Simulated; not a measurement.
# ZnIr: the cost of one run

Computed with an electronic-structure code (DFT PBE, scalar-relativistic, plane waves, PAW, unless a step's input says otherwise).

### 1 The system as given

It takes space group P-6m2 (No. 187, hexagonal). Conventional cell: a = 2.777 Å, b = 2.777 Å, c = 4.164 Å, α = 90.00°, β = 90.00°, γ = 120.00°. Around Zn (site symmetry -6m2) lie 6 Ir at 2.63 Å and 6 Zn at 2.78 Å. Ir (site symmetry -6m2) is surrounded by 6 Zn at 2.63 Å and 6 Ir at 2.78 Å.

As a file:

```
Zn Ir
1.0
     2.77718    0.00000    0.00000
    -1.38859    2.40511    0.00000
     0.00000    0.00000    4.16386
Zn Ir
1 1
Direct
  0.66667 0.33333 0.50000
  0.00000 0.00000 0.00000
```

This is candidate A: structure listed in a database for this formula (P-6m2, No. 187).

(A quick probe on a coarse mesh, which set the mesh and smearing, is not shown.)

### 3 Rough relaxation on the coarse mesh (candidate A)

Input file input.yaml:

```yaml
crystal:
  lattice:
    - [2.7771790596, 0.0, 0.0]
    - [-1.3885895298, 2.4051076165, 0.0]
    - [0.0, 0.0, 4.16386207]
  atoms:
    - { symbol: Zn, position: [0.66666667, 0.33333333, 0.5] }
    - { symbol: Ir, position: [0.0, 0.0, 0.0] }
basis:
  ecutwfc: 420
kpoints:
  mp_grid: { grid: [6, 6, 4] }
hamiltonian:
  xc: pbe
scf:
  occupations: { method: gaussian, width: 0.1 }
  lower_state_search: "off"
output:
  forces: true
  stress: true
  eigenvalues: true
relax:
  adjacent_minimum: "off"
  f_tol: 0.04
  max_steps: 70
  cell: { stress_tol: 0.4 }
```

Started as:

```console
$ dft run input.yaml --threads 1 --pin off --max-ram 2560MiB --backend cpu --events-out ev --progress --plain --runs-dir out
```

What time and memory should one allow on 1 thread of Intel Xeon 6975P-C (Granite Rapids), shared host?

About 2.8 s, with a peak of 0.34 GiB.
